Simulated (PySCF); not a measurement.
# MnBr₃: ligand-field states

What do calculations give for the ligand-field states of MnBr₃?

Programs: PySCF 2.14.0, with routines of our own; each step states its level. All values are computed. Atoms count from 0.

## 1. The starting structure

4 atoms, charge 0, states of the metal's open shell are computed; geometry from: model start, shaken.

## 2. Relaxing the molecule at PBE0-D3(BJ)/def2-TZVP

The job: settings as JSON, then the geometry in Å.

```
{"job": {"xc": "PBE0", "basis": "def2-TZVP", "d3": "d3bj", "grid": 1, "maxiter": 45, "kind": "geom"}, "charge": 0, "metal": "Mn", "open_shell": "d4"}
Mn     0.000020     0.004480    -0.004110
Br     2.311640    -0.006820    -0.014870
Br    -1.161600     2.033610    -0.007380
Br    -1.171810    -2.006160     0.005350
```

The run is started by

```bash
$ OMP_NUM_THREADS=1 python lf_run.py task.json out
```

One launch serves the whole session: the jobs run in the order shown.

Output:

```text
step   0  E = -8872.51647488  max force = 0.006766
step   1  E = -8872.51830454  max force = 0.005932
step   2  E = -8872.52147053  max force = 0.010457
step   3  E = -8872.52067757  max force = 0.008647
step   4  E = -8872.52200966  max force = 0.002933
step   5  E = -8872.52196411  max force = 0.000822
step   6  E = -8872.52191584  max force = 0.000186
step   7  E = -8872.52194270  max force = 0.000447
step   8  E = -8872.52195364  max force = 0.000654
step   9  E = -8872.52195895  max force = 0.000753
step  10  E = -8872.52196155  max force = 0.000792
step  11  E = -8872.52196029  max force = 0.000763
step  12  E = -8872.52195965  max force = 0.000750
step  13  E = -8872.52195904  max force = 0.000741
step  14  E = -8872.52195844  max force = 0.000731
step  15  E = -8872.52195783  max force = 0.000722
step  16  E = -8872.52195723  max force = 0.000712
step  17  E = -8872.52195662  max force = 0.000705
step  18  E = -8872.52195601  max force = 0.000692
step  19  E = -8872.52195541  max force = 0.000683
step  20  E = -8872.52195480  max force = 0.000673
step  21  E = -8872.52195419  max force = 0.000665
step  22  E = -8872.52195359  max force = 0.000656
step  23  E = -8872.52195298  max force = 0.000650
step  24  E = -8872.52195238  max force = 0.000635
step  25  E = -8872.52195177  max force = 0.000625
step  26  E = -8872.52195117  max force = 0.000616
step  27  E = -8872.52195056  max force = 0.000607
step  28  E = -8872.52194996  max force = 0.000598
step  29  E = -8872.52194936  max force = 0.000588
step  30  E = -8872.52194876  max force = 0.000578
step  31  E = -8872.52194816  max force = 0.000568
step  32  E = -8872.52194756  max force = 0.000558
step  33  E = -8872.52194697  max force = 0.000550
step  34  E = -8872.52194637  max force = 0.000541
step  35  E = -8872.52194578  max force = 0.000534
step  36  E = -8872.52194519  max force = 0.000520
step  37  E = -8872.52194460  max force = 0.000511
step  38  E = -8872.52194400  max force = 0.000502
step  39  E = -8872.52194342  max force = 0.000493
step  40  E = -8872.52194284  max force = 0.000485
step  41  E = -8872.52194226  max force = 0.000475
step  42  E = -8872.52194168  max force = 0.000465
step  43  E = -8872.52194110  max force = 0.000455
step  44  E = -8872.52194052  max force = 0.000446
step  45  E = -8872.52193995  max force = 0.000439
optimisation converged
```

Wall time 29 min (1 thread of Arm Neoverse V2, shared host); peak memory 1 GiB.

The steps of the relaxation: (not every step is listed) (the energy doesn't fall at every step)

```tsv
step	energy from step 0 (eV)	largest force component (eV/Å)
0	0.0000	0.3479
1	-0.0498	0.3050
2	-0.1359	0.5377
3	-0.1144	0.4446
4	-0.1506	0.1508
5	-0.1494	0.0423
6	-0.1481	0.0096
7	-0.1488	0.0230
8	-0.1491	0.0336
11	-0.1493	0.0392
14	-0.1492	0.0376
17	-0.1492	0.0363
20	-0.1491	0.0346
23	-0.1491	0.0334
26	-0.1490	0.0317
29	-0.1490	0.0302
32	-0.1489	0.0287
35	-0.1489	0.0275
38	-0.1488	0.0258
40	-0.1488	0.0249
41	-0.1488	0.0244
42	-0.1488	0.0239
43	-0.1487	0.0234
44	-0.1487	0.0229
45	-0.1487	0.0226
```

Distances of close pairs at the start and the end, largest changes first:

```tsv
bond	before (Å)	after (Å)	change (Å)
Mn0–Br2	2.338	2.303	-0.035
Mn0–Br3	2.327	2.306	-0.021
Mn0–Br1	2.312	2.310	-0.001
```

The final coordinates are the input of the step that follows.

```tsv
at the end point	value
point group (found at 0.08 Å tolerance)	Cs
rotational constants (GHz, main isotopes)	1.092, 0.645, 0.406
dipole moment (D)	0.25
⟨S²⟩	6.342
```

## 3. Ligand-field states: state-averaged CASSCF

The job: settings as JSON, then the geometry in Å.

```
{"job": {"kind": "lf", "basis": {"metal": "x2c-TZVPall", "ligand": "x2c-SVPall"}, "nevpt": true}, "charge": 0, "metal": "Mn", "open_shell": "d4"}
Mn     0.000000     0.000000     0.000000
Br    -1.245423     1.946012     0.000000
Br     2.241714    -0.527020     0.000000
Br    -0.767711    -2.174603    -0.000000
```

With the program's defaults for keys left out, this is: state-averaged CASSCF of the metal d shell, SC-NEVPT2 on the averaged canonical orbitals, state-interaction spin-orbit coupling.

Output:

```text
basis functions 144, electrons 130, active (4e, 5o)
stage 1: DIIS on the effective Fock matrix, level shift 0.30
cycle   1  E = -8963.6971210314  dE = -8.964e+03  max|g| = 2.844e+00
cycle   2  E = -8967.6809606174  dE = -3.984e+00  max|g| = 1.330e+00
cycle   3  E = -8969.0755362139  dE = -1.395e+00  max|g| = 7.566e-01
cycle   4  E = -8968.7531177310  dE =  3.224e-01  max|g| = 8.782e-01
cycle   5  E = -8968.4087329201  dE =  3.444e-01  max|g| = 1.117e+00
cycle   6  E = -8967.6149314281  dE =  7.938e-01  max|g| = 1.454e+00
cycle   7  E = -8966.1482116404  dE =  1.467e+00  max|g| = 1.808e+00
cycle   8  E = -8965.2674480838  dE =  8.808e-01  max|g| = 1.826e+00
cycle   9  E = -8964.7066520306  dE =  5.608e-01  max|g| = 1.939e+00
cycle  10  E = -8964.4976442189  dE =  2.090e-01  max|g| = 1.936e+00
cycle  11  E = -8964.5744516979  dE = -7.681e-02  max|g| = 2.213e+00
cycle  12  E = -8964.5842271106  dE = -9.775e-03  max|g| = 2.314e+00
cycle  13  E = -8964.9931822253  dE = -4.090e-01  max|g| = 1.927e+00
cycle  14  E = -8965.5758370820  dE = -5.827e-01  max|g| = 1.868e+00
cycle  15  E = -8967.2565382373  dE = -1.681e+00  max|g| = 1.246e+00
stage 2: quasi-Newton rotations from the point of smallest gradient
cycle  18  E = -8969.1823995414  dE = -1.069e-01  max|g| = 3.714e-01
cycle  19  E = -8969.2255267966  dE = -4.313e-02  max|g| = 9.887e-02
cycle  20  E = -8969.2321378957  dE = -6.611e-03  max|g| = 1.329e-02
cycle  21  E = -8969.2323763349  dE = -2.384e-04  max|g| = 6.860e-03
cycle  22  E = -8969.2324608776  dE = -8.454e-05  max|g| = 1.749e-03
cycle  23  E = -8969.2324662532  dE = -5.376e-06  max|g| = 7.904e-04
cycle  24  E = -8969.2324675053  dE = -1.252e-06  max|g| = 3.308e-04
cycle  25  E = -8969.2324676757  dE = -1.704e-07  max|g| = 1.249e-04
cycle  26  E = -8969.2324676982  dE = -2.249e-08  max|g| = 3.349e-05
cycle  27  E = -8969.2324677000  dE = -1.826e-09  max|g| = 1.496e-05
cycle  28  E = -8969.2324677006  dE = -5.384e-10  max|g| = 6.806e-06
converged average energy = -8969.2324677006

 mult deg   label        CASSCF/cm-1   NEVPT2/cm-1
   5   1   5A'                 0.0           0.0
   5   1   5A'              5169.7        7916.7
   5   1   5A''            11804.5       15799.2
   5   1   5A''            13391.2       17891.0
   3   1   3A'             21527.8       20676.1
   3   1   3A''            21713.6       20684.3
   3   1   3A''            21790.1       20877.0
   5   1   5A'             14845.7       20966.4
   3   1   3A'             22172.1       21149.8
   3   1   3A''            24617.4       22944.2
   3   1   3A'             23997.6       23134.2
   3   1   3A''            24779.4       23335.3
   3   1   3A'             26482.8       24269.1
   3   1   3A'             25759.7       24636.2
   3   1   3A''            26783.1       26151.8
   3   1   3A''            28323.0       27186.9
   3   1   3A''            27162.6       27467.7
   3   1   3A''            27953.4       27831.1
   3   1   3A'             26119.4       27867.9
   3   1   3A'             28588.9       28626.6
   3   1   3A'             27987.1       28691.6
   1   1   1A'             30376.2       29272.4
   1   1   1A''            30738.0       29363.9
   1   1   1A''            30464.6       29417.9
   1   1   1A'             30861.4       29524.9
   3   1   3A'             31129.1       31089.4
   3   1   3A''            30469.3       31779.1
   3   1   3A''            30207.4       32179.2
   1   1   1A'             34635.2       32923.9
   1   1   1A'             34356.3       33152.5
   3   1   3A'             32044.5       33375.4
   1   1   1A'             35910.4       33537.2
   1   1   1A'             34998.6       33809.6
   1   1   1A''            36162.3       33867.4
   1   1   1A'             36403.1       34290.2
   3   1   3A''            32291.1       34296.1
   3   2   3G              33348.9       34339.1
   1   1   1A''            36424.2       34434.6
   3   1   3A''            32666.9       34600.3
   1   1   1A''            34685.5       34696.4
   1   1   1A''            34934.5       34856.9
   3   1   3A'             33850.4       35822.8
   1   1   1A'             38593.8       35980.0
   3   1   3A''            34061.0       36202.2
   1   1   1A'             38206.3       37322.1
   3   1   3A'             35553.3       39256.6
   1   1   1A''            39276.1       39369.3
   1   2   1I              39625.7       39389.3
   3   1   3A''            36981.4       39446.6
   3   1   3A'             36913.9       39522.6
   3   1   3A''            37138.6       39567.6
   1   1   1A''            40866.1       41309.7
   3   1   3A''            41785.1       41449.4
   1   1   1A''            40342.0       41792.8
   1   1   1A'             41943.8       42348.8
   3   1   3A''            42652.2       42900.3
   1   1   1A'             46937.8       43467.1
   3   1   3A'             42261.8       43605.5
   1   1   1A'             42140.3       44363.0
   3   1   3A'             44390.6       45321.3

spin-orbit levels / cm-1
      0.00  x1  5A' 1.00
      0.04  x1  5A' 1.00
      6.20  x1  5A' 1.00
      7.34  x1  5A' 1.00
      9.06  x1  5A' 1.00
   7917.82  x1  5A' 1.00
   7918.50  x1  5A' 1.00
   7919.45  x1  5A' 1.00
   7922.19  x1  5A' 1.00
   7922.25  x1  5A' 1.00
  15780.08  x1  5A'' 0.99
  15783.77  x1  5A'' 0.99
  15790.21  x1  5A'' 0.99
  15806.43  x1  5A'' 1.00
  15806.95  x1  5A'' 1.00
  17873.48  x2  5A'' 0.99
  17897.21  x1  5A'' 1.00
  17897.73  x1  5A'' 0.99
  17905.44  x1  5A'' 0.99
  20625.59  x1  3A'' 0.69 3A' 0.23 5A' 0.04
  20643.17  x1  3A' 0.53 3A'' 0.45
  20667.68  x1  3A'' 0.89 5A' 0.06 3A'' 0.03
  20674.13  x1  3A' 0.97
  20708.26  x1  3A' 0.74 3A'' 0.24
  20710.90  x1  3A'' 0.49 3A' 0.47 5A' 0.03
  20839.30  x1  3A'' 0.80 5A' 0.16
  20861.32  x1  3A'' 0.79 5A' 0.18
  20871.54  x1  3A'' 0.81 5A' 0.11 3A'' 0.07
  20992.35  x1  5A' 0.92 3A'' 0.05
  20997.57  x1  5A' 0.93 3A'' 0.05
```

It took 17 s on 1 thread of Arm Neoverse V2, shared host; peak memory 0.43 GiB.

In short:

```tsv
quantity	value
spin-orbit constant ζ	255 cm⁻¹
```

Powder susceptibility:

```tsv
T (K)	χT (cm³ K/mol)	μ(eff)
2	2.357	4.34
5	2.727	4.67
10	2.892	4.81
20	2.949	4.86
30	2.961	4.87
50	2.969	4.87
75	2.973	4.88
100	2.975	4.88
150	2.979	4.88
200	2.982	4.88
250	2.985	4.89
300	2.989	4.89
```

The fields below are evaluated on a grid from the run's orbitals.

The spin density lies nearest to Mn0 94 %.

## 4. Ligand-field states: state-averaged CASSCF (basis x2c-TZVPall)

The job: settings as JSON, then the geometry in Å.

```
{"job": {"kind": "lf", "basis": "x2c-TZVPall", "nevpt": true}, "charge": 0, "metal": "Mn", "open_shell": "d4"}
Mn     0.000000     0.000000     0.000000
Br    -1.245423     1.946012     0.000000
Br     2.241714    -0.527020     0.000000
Br    -0.767711    -2.174603    -0.000000
```

Method: state-averaged CASSCF of the metal d shell, SC-NEVPT2 on the averaged canonical orbitals, state-interaction spin-orbit coupling.

Output:

```text
basis functions 192, electrons 130, active (4e, 5o)
stage 1: DIIS on the effective Fock matrix, level shift 0.30
cycle   1  E = -8963.6413279579  dE = -8.964e+03  max|g| = 3.045e+00
cycle   2  E = -8968.2047250594  dE = -4.563e+00  max|g| = 1.543e+00
cycle   3  E = -8970.2409126644  dE = -2.036e+00  max|g| = 1.088e+00
cycle   4  E = -8969.7502642535  dE =  4.906e-01  max|g| = 1.058e+00
cycle   5  E = -8969.7596538464  dE = -9.390e-03  max|g| = 9.396e-01
cycle   6  E = -8970.1227409024  dE = -3.631e-01  max|g| = 6.608e-01
cycle   7  E = -8970.4571356562  dE = -3.344e-01  max|g| = 2.289e-01
cycle   8  E = -8970.4683095398  dE = -1.117e-02  max|g| = 3.337e-01
cycle   9  E = -8970.3728040830  dE =  9.551e-02  max|g| = 3.497e-01
cycle  10  E = -8970.1941033943  dE =  1.787e-01  max|g| = 3.311e-01
cycle  11  E = -8970.0737527744  dE =  1.204e-01  max|g| = 4.660e-01
cycle  12  E = -8970.1255037072  dE = -5.175e-02  max|g| = 3.707e-01
cycle  13  E = -8970.2500300426  dE = -1.245e-01  max|g| = 1.851e-01
cycle  14  E = -8970.3677445220  dE = -1.177e-01  max|g| = 2.949e-01
cycle  15  E = -8970.4445641993  dE = -7.682e-02  max|g| = 2.857e-01
stage 2: quasi-Newton rotations from the point of smallest gradient
cycle  17  E = -8970.4409106169  dE = -1.909e-01  max|g| = 1.564e-01
cycle  18  E = -8970.5360079532  dE = -9.510e-02  max|g| = 2.398e-01
cycle  20  E = -8970.5580259998  dE = -2.202e-02  max|g| = 2.178e-01
cycle  21  E = -8970.6014533368  dE = -4.343e-02  max|g| = 9.584e-02
cycle  22  E = -8970.6060719494  dE = -4.619e-03  max|g| = 2.354e-02
cycle  23  E = -8970.6068673941  dE = -7.954e-04  max|g| = 1.346e-02
cycle  24  E = -8970.6070171923  dE = -1.498e-04  max|g| = 7.195e-03
cycle  25  E = -8970.6070486241  dE = -3.143e-05  max|g| = 1.088e-03
cycle  26  E = -8970.6070511988  dE = -2.575e-06  max|g| = 7.311e-04
cycle  27  E = -8970.6070517299  dE = -5.311e-07  max|g| = 1.854e-04
cycle  28  E = -8970.6070518037  dE = -7.382e-08  max|g| = 9.810e-05
cycle  29  E = -8970.6070518197  dE = -1.600e-08  max|g| = 4.834e-05
cycle  30  E = -8970.6070518214  dE = -1.666e-09  max|g| = 1.183e-05
cycle  31  E = -8970.6070518218  dE = -4.220e-10  max|g| = 1.173e-05
cycle  32  E = -8970.6070518219  dE = -6.366e-11  max|g| = 3.956e-06
converged average energy = -8970.6070518219

 mult deg   label        CASSCF/cm-1   NEVPT2/cm-1
   5   1   5A'                 0.0           0.0
   5   1   5A'              5157.4        7807.7
   5   1   5A''            11822.5       15618.2
   5   1   5A''            13460.2       17712.1
   3   1   3A''            21743.9       20643.3
   5   1   5A'             14880.9       20650.9
   3   1   3A'             21564.0       20658.1
   3   1   3A''            21819.6       20853.4
   3   1   3A'             22206.7       21119.3
   3   1   3A''            24632.7       22902.8
   3   1   3A'             24035.0       23085.9
   3   1   3A''            24792.7       23295.9
   3   1   3A'             26538.8       24229.6
   3   1   3A'             25769.7       24584.3
   3   1   3A''            26832.8       26060.8
   3   1   3A''            28344.4       27106.7
   3   1   3A''            27196.9       27413.6
   3   1   3A''            28032.6       27700.3
   3   1   3A'             26151.5       27754.2
   3   1   3A'             28638.6       28506.1
   3   1   3A'             28036.7       28572.8
   1   1   1A'             30430.0       29241.2
   1   1   1A''            30794.4       29341.8
   1   1   1A''            30520.6       29390.4
   1   1   1A'             30921.9       29507.2
   3   1   3A'             31188.0       30954.1
   3   1   3A''            30523.4       31647.1
   3   1   3A''            30287.7       32058.4
   1   1   1A'             34695.7       32722.4
   1   1   1A'             34403.4       33195.2
   3   1   3A'             32127.1       33246.4
   1   1   1A'             35973.5       33465.0
   1   1   1A'             35063.3       33718.7
   1   1   1A''            36235.7       33798.3
   3   1   3A''            32360.9       34103.1
   3   2   3G              33431.7       34193.9
   1   1   1A'             36491.0       34247.7
   1   1   1A''            36516.2       34372.3
   3   1   3A''            32748.1       34412.6
   1   1   1A''            34739.6       34574.2
   1   1   1A''            34997.7       34739.1
   3   1   3A'             33937.1       35639.0
   1   1   1A'             38636.1       35888.5
   3   1   3A''            34178.5       36044.2
   1   1   1A'             38288.5       37250.3
   1   1   1A''            39685.7       38242.5
   3   1   3A'             35657.7       38979.7
   1   1   1A''            39339.5       39204.5
   3   1   3A''            37081.6       39246.1
   3   1   3A'             36993.0       39283.1
   3   1   3A''            37241.3       39360.1
   1   1   1A'             39710.3       40376.1
   1   1   1A''            40961.4       41257.2
   3   1   3A''            41870.8       41269.3
   1   1   1A''            40445.6       41663.1
   1   1   1A'             42037.1       42143.4
   3   1   3A''            42771.1       42717.4
   3   1   3A'             42382.5       43347.8
   1   1   1A'             47029.9       43391.6
   1   1   1A'             42255.4       44146.7

spin-orbit levels / cm-1
      0.00  x1  5A' 1.00
      0.04  x1  5A' 1.00
      6.35  x1  5A' 1.00
      7.49  x1  5A' 1.00
      9.26  x1  5A' 1.00
   7809.13  x1  5A' 1.00
   7809.70  x1  5A' 1.00
   7810.91  x1  5A' 1.00
   7813.45  x1  5A' 1.00
   7813.56  x1  5A' 1.00
  15599.25  x1  5A'' 0.99
  15603.07  x1  5A'' 0.99
  15609.15  x1  5A'' 0.99
  15625.56  x1  5A'' 1.00
  15626.02  x1  5A'' 1.00
  17693.54  x2  5A'' 0.99
  17718.12  x1  5A'' 1.00
  17719.02  x1  5A'' 0.99
  17726.90  x1  5A'' 0.99
  20549.46  x1  3A'' 0.55 5A' 0.36 3A' 0.05
  20573.92  x1  5A' 0.48 3A'' 0.47 3A'' 0.04
  20581.74  x1  3A'' 0.53 5A' 0.34 3A' 0.12
  20655.14  x1  3A' 0.84 5A' 0.10 3A'' 0.05
  20656.27  x1  5A' 0.76 3A' 0.13 3A'' 0.06
  20657.94  x1  3A' 0.70 5A' 0.29
  20662.24  x1  5A' 0.73 3A' 0.22 3A'' 0.04
  20667.60  x1  3A' 0.64 5A' 0.31 3A'' 0.04
  20717.97  x1  3A'' 0.51 5A' 0.44
  20730.69  x1  5A' 0.47 3A'' 0.40 3A' 0.12
  20739.04  x1  3A'' 0.46 5A' 0.44 3A' 0.09
```

It took 27 s on 1 thread of Arm Neoverse V2, shared host; peak memory 0.64 GiB.

From this job:

```tsv
quantity	value
spin-orbit constant ζ	257 cm⁻¹
```

Powder susceptibility:

```tsv
T (K)	χT (cm³ K/mol)	μ(eff)
2	2.345	4.33
20	2.946	4.85
100	2.973	4.88
300	2.987	4.89
```

(Part 1 of 2 ends here.)
